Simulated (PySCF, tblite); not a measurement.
# C₄H₃BrN₂O₂S: geometry, infrared bands and NMR shifts

What infrared bands and NMR shifts should C₄H₃BrN₂O₂S (`COC(=O)c1nnc(Br)s1`) show?

The runs use tblite 0.8.0 and PySCF 2.14.0, with density-fitted response routines of our own; the level of theory stands in each step. All values are computed, except where a source is named. Atoms count from 0, in the outputs and in this text.

## (1) The starting structure

13 atoms, charge 0, multiplicity 1; geometry from: force field or distance geometry start.

Bonds of the start (Å): C0–O1 1.41, O1–C2 1.38, C2–O3 1.23, C2–C4 1.44, C4–N5 1.32, N5–N6 1.39, N6–C7 1.31, C7–Br8 1.91, C7–S9 1.72, S9–C4 1.72, C0–H10 1.10, C0–H11 1.10, C0–H12 1.09.

## (2) Optimising the geometry with GFN2-xTB

What the job is given:

```
{"job": {"kind": "relax", "xc": "GFN2-xTB", "basis": "xTB"}, "charge": 0, "multiplicity": 1}
C     -2.748700     0.356200     0.182800
O     -1.358000     0.570000     0.326100
C     -0.567000    -0.451500    -0.149600
O     -1.030500    -1.451000    -0.690300
C      0.824400    -0.146800     0.055400
N      1.279800     0.951600     0.618400
N      2.668100     0.970200     0.671300
C      3.188700    -0.111900     0.146000
Br     5.076200    -0.415900     0.055900
S      2.045100    -1.238100    -0.461300
H     -3.277900     1.222900     0.604500
H     -3.078500    -0.537900     0.731600
H     -3.025900     0.282600    -0.865600
```

Command:

```console
> OMP_NUM_THREADS=1 python probes_run.py task.json out
```

The driver reads the jobs from task.json and runs them one after another.

Log:

```text
step      E/eV     max force
  0    -853.43753    2.831
  1    -853.68769    2.338
  2    -853.71974    1.310
  3    -853.74904    0.453
  4    -853.76060    0.297
  5    -853.76717    0.279
  6    -853.76973    0.122
  7    -853.77153    0.101
  8    -853.77251    0.095
  9    -853.77315    0.070
 10    -853.77348    0.038
 11    -853.77364    0.032
 12    -853.77371    0.019
 13    -853.77375    0.013
 14    -853.77377    0.009
```

Relaxation path:

```
step  energy from step 0 (eV)  largest force (eV/Å)
   0                   0.0000                2.8313
   1                  -0.2502                2.3382
   2                  -0.2822                1.3098
   3                  -0.3115                0.4529
   4                  -0.3231                0.2974
   5                  -0.3296                0.2790
   6                  -0.3322                0.1218
   7                  -0.3340                0.1008
   8                  -0.3350                0.0946
   9                  -0.3356                0.0696
  10                  -0.3359                0.0376
  11                  -0.3361                0.0323
  12                  -0.3362                0.0194
  13                  -0.3362                0.0127
  14                  -0.3362                0.0087
```

Close pairs (by a distance rule), those that changed most:

```
  bond  before (Å)  after (Å)  change (Å)
 N5–N6       1.389      1.308      -0.081
C7–Br8       1.914      1.848      -0.066
 O1–C2       1.377      1.324      -0.053
 C2–C4       1.439      1.479      +0.040
 C7–S9       1.716      1.752      +0.036
 C4–S9       1.717      1.746      +0.029
 C4–N5       1.316      1.291      -0.024
 C2–O3       1.227      1.205      -0.022
```

The next job starts from the end point, and lists it.

## (3) Infrared spectrum with GFN2-xTB

What the job is given:

```
{"job": {"kind": "ir", "xc": "GFN2-xTB", "basis": "xTB"}, "charge": 0, "multiplicity": 1}
C     -2.767116     0.358725     0.184380
O     -1.365071     0.552875     0.328037
C     -0.597561    -0.417954    -0.141100
O     -0.989875    -1.426871    -0.670199
C      0.838697    -0.127609     0.057961
N      1.338226     0.928673     0.608021
N      2.645227     0.945297     0.661161
C      3.186274    -0.109522     0.147584
Br     5.012974    -0.377990     0.072330
S      2.039644    -1.275944    -0.479685
H     -3.236330     1.237903     0.616235
H     -3.079585    -0.545239     0.710864
H     -3.029890     0.258143    -0.870501
```

Log:

```text
mode    cm-1     km/mol
  1      26.9      1.94
  2      43.4      2.04
  3      65.6      1.64
  4      80.1      2.34
  5     159.0      4.44
  6     192.5      1.01
  7     246.7      9.73
  8     275.0     14.72
  9     288.0      1.06
 10     380.3      9.43
 11     486.0      0.86
 12     493.9     17.19
 13     612.0      0.33
 14     653.4      1.90
 15     711.0      0.96
 16     713.2     23.91
 17     787.8     32.96
 18     951.2    114.71
 19     971.8     44.63
 20    1094.6     81.07
 21    1117.5      1.39
 22    1148.0     25.27
 23    1197.3    337.24
 24    1253.5    119.58
 25    1384.2     11.98
 26    1408.9    107.07
 27    1434.6     11.96
 28    1453.6      6.34
 29    1485.4    124.32
 30    1745.5    294.42
 31    2981.2      8.82
 32    2992.0     10.04
 33    3056.6      2.75
```

The strongest bands and the atoms that carry them (share of the mass-weighted mode):

| cm⁻¹ | km/mol | atoms |
| --- | --- | --- |
| 951 | 114.7 | C7 55 %, N6 15 % |
| 972 | 44.6 | C0 23 %, O1 17 %, N5 12 %, H10 10 % |
| 1095 | 81.1 | O1 35 %, C4 31 %, C0 19 % |
| 1197 | 337.2 | C2 31 %, N5 20 %, O1 18 %, N6 18 % |
| 1254 | 119.6 | N6 32 %, N5 32 %, C2 23 % |
| 1409 | 107.1 | C7 58 %, N6 39 % |
| 1485 | 124.3 | C4 65 %, N5 30 % |
| 1746 | 294.4 | C2 63 %, O3 36 % |

## (4) Shielding tensors: PBE0/pcSseg-1

Same as in step 3 but for these lines:

```diff
@@ -1,2 +1,2 @@
-{"job": {"kind": "ir", "xc": "GFN2-xTB", "basis": "xTB"}, "charge": 0, "multiplicity": 1}
+{"job": {"kind": "nmr", "xc": "PBE0", "basis": "pcSseg-1"}, "charge": 0, "multiplicity": 1}
 C     -2.767116     0.358725     0.184380
```

With the program's defaults for keys left out, this is: GIAO PBE0/pcSseg-1 NMR shielding, non-relativistic, gas phase.

Log:

```text
coarse grid: 62384 points
cycle   1  E = -3385.0783971664  dE =  1.006e+00  |g| = 1.169e+00  |ddm| = 3.976e+00
cycle   2  E = -3384.6268716325  dE =  4.515e-01  |g| = 1.825e+00  |ddm| = 2.338e+00
cycle   3  E = -3385.2324146333  dE = -6.055e-01  |g| = 4.188e-01  |ddm| = 1.846e+00
cycle   4  E = -3385.2578156943  dE = -2.540e-02  |g| = 1.812e-01  |ddm| = 3.705e-01
cycle   5  E = -3385.2630794121  dE = -5.264e-03  |g| = 4.715e-02  |ddm| = 1.292e-01
cycle   6  E = -3385.2633454836  dE = -2.661e-04  |g| = 2.182e-02  |ddm| = 4.790e-02
cycle   7  E = -3385.2634474628  dE = -1.020e-04  |g| = 5.534e-03  |ddm| = 2.291e-02
cycle   8  E = -3385.2634529929  dE = -5.530e-06  |g| = 1.609e-03  |ddm| = 6.352e-03
final grid: 130168 points
cycle   9  E = -3385.2634761659  dE =  1.845e-06  |g| = 3.130e-03  |ddm| = 4.786e-03
cycle  10  E = -3385.2634674546  dE =  8.711e-06  |g| = 6.608e-03  |ddm| = 9.666e-03
cycle  11  E = -3385.2634786071  dE = -1.115e-05  |g| = 6.449e-04  |ddm| = 6.675e-03
cycle  12  E = -3385.2634786947  dE = -8.759e-08  |g| = 6.875e-05  |ddm| = 5.220e-04
cycle  13  E = -3385.2634786957  dE = -1.070e-09  |g| = 1.973e-05  |ddm| = 8.027e-05
cycle  14  E = -3385.2634786958  dE = -9.186e-11  |g| = 5.446e-06  |ddm| = 2.290e-05
converged SCF energy = -3385.2634786958

GIAO shielding tensors (ppm)
atom      isotropic    diamagn.    paramagn.     s11        s22        s33       span
  0 C      131.906     242.081    -110.175    101.978    115.645    178.096     76.119
  1 O      148.149     400.505    -252.356    -35.861    231.604    248.704    284.565
  2 C       20.460     247.519    -227.058    -78.093     67.096     72.378    150.471
  3 O     -104.563     402.246    -506.810   -359.888   -241.376    287.574    647.461
  4 C       18.402     257.764    -239.362    -42.189     45.073     52.322     94.511
  5 N     -163.613     323.356    -486.969   -530.854   -101.257    141.272    672.126
  6 N     -142.855     324.744    -467.599   -432.966   -105.311    109.713    542.680
  7 C       17.639     262.785    -245.146    -53.718     46.147     60.487    114.205
  8 Br    1967.314    3117.955   -1150.641   1295.827   1806.547   2799.567   1503.740
  9 S      161.442    1054.588    -893.146   -149.821    222.727    411.420    561.240
 10 H       27.546      27.233       0.312     23.448     26.181     33.008      9.560
 11 H       27.477      27.381       0.097     23.717     25.248     33.466      9.750
 12 H       27.467      27.559      -0.092     23.717     25.237     33.447      9.730
```

Run time: 37 s. Hardware: 1 thread of Arm Neoverse V2, shared host; peak memory 0.89 GiB.

Shifts follow as δ = σ(reference) − σ, with reference shieldings (ppm) from runs at the same level and on the same kind of geometry: ¹H TMS 31.72, ¹³C TMS 186.9, ¹⁵N NH3 267.7, ¹⁷O H2O 336.1, ³³S CS2 504, ⁷⁹Br HBr 2622. The references are single molecules in the gas phase, so shifts against H2O, NH3, PH3, H3PO4 or CFCl3 are not on the usual liquid scales and can be off by tens of ppm. Atoms listed in one row are averaged.

| atoms | environment | σ (ppm) | δ (ppm) | δ scaled to CDCl3 |
| --- | --- | --- | --- | --- |
| C7 | aromatic carbon bearing bromine | 17.6 | 169.3 | 144.0 |
| C4 | substituted aromatic carbon next to a ring nitrogen | 18.4 | 168.5 | 158.2 |
| C2 | ester carbonyl carbon | 20.5 | 166.5 | 160.6 |
| C0 | methyl carbon bonded to O | 131.9 | 55.0 | 51.8 |
| H10, H11, H12 | hydrogen on a methyl carbon bonded to O | 27.50 | 4.22 | 4.08 |
| O3 | ester carbonyl oxygen | -104.6 | 440.6 | – |
| O1 | ester alkoxy oxygen | 148.1 | 187.9 | – |
| N5 | pyridine-type nitrogen of an azole | -163.6 | 431.3 | – |
| N6 | pyridine-type nitrogen of an azole | -142.9 | 410.6 | – |
| Br8 | bromine bonded to C | 1967 | 655 | – |
| S9 | aromatic ring sulfur | 161 | 342 | – |

The scaled column applies a straight-line fit of computed shieldings to shifts measured in CDCl3, with any fitted terms for Cl, Br or S neighbours (root-mean-square error 0.16 ppm for H, 1.9 ppm for C).

Charges from the same density, by scheme (e):

```
atoms  Mulliken    IAO  Hirshfeld  ESP fit
   C0     -0.03  -0.21      -0.03    -0.04
   O1     -0.44  -0.31      -0.08    -0.40
   C2      0.61   0.51       0.20     0.61
   O3     -0.40  -0.46      -0.26    -0.49
   C4     -0.13  -0.07       0.02     0.35
   N5     -0.19  -0.12      -0.10    -0.27
   N6     -0.17  -0.16      -0.13    -0.25
   C7     -0.03  -0.11       0.03     0.16
  Br8      0.02   0.12       0.05     0.05
   S9      0.37   0.34       0.14    -0.03
```

Mayer bond orders: C0–O1 0.86, O1–C2 1.17, C2–O3 1.93, C2–C4 0.90, C4–N5 1.60, N5–N6 1.23, N6–C7 1.57, C7–Br8 1.04, C7–S9 1.10, S9–C4 1.09.

Ring of atoms C4, N5, N6, C7, S9: NICS(0) -11.8, NICS(1) -11.8, NICS(1)zz -24.9 ppm (means of both faces).

## (5) Outcome

| quantity | value |
| --- | --- |
| strongest single infrared mode (GFN2-xTB) | 1197 cm⁻¹, 337 km/mol |
| zero-point energy (GFN2-xTB) | 45.6 kcal/mol |
| ¹³C shifts against TMS (PBE0/pcSseg-1) | 169.3, 168.5, 166.5, 55.0 ppm |
| ¹H shifts against TMS (PBE0/pcSseg-1, means over atoms taken as alike) | 4.22 ppm |
| ¹⁷O shifts against H2O (PBE0/pcSseg-1) | 440.6, 187.9 ppm |
| ¹⁵N shifts against NH3 (PBE0/pcSseg-1) | 431.3, 410.6 ppm |
| ⁷⁹Br shifts against HBr (PBE0/pcSseg-1) | 655 ppm |
| ³³S shifts against CS2 (PBE0/pcSseg-1) | 342 ppm |

Relaxing lowered the energy by 0.336 eV in 14 steps; the close pair that moved most is N5–N6, from 1.389 to 1.308 Å. All 33 modes are real, so the xTB geometry is a minimum. The strongest single mode, at 1197 cm⁻¹, has its largest shares on C2, N5, O1 and N6 (the list is cut at 4 atoms). GFN2-xTB is a fitted tight-binding method: band positions and strengths are rough. Its intensities can rank the bands wrongly. C7 stands next to heavy halogen, whose spin-orbit shielding this run leaves out, so the computed shift lies too far downfield, most of all for carbon beside Br or I. At PBE0/pcSseg-1: The widest tensor belongs to Br8: span 1504 ppm, with a paramagnetic part of -1151 ppm. NICS(1)zz of -25 ppm above the planar ring from C4 marks a diatropic (aromatic) ring current. Spin-orbit coupling is left out, which matters for shieldings and couplings at and beside the heavy atoms.
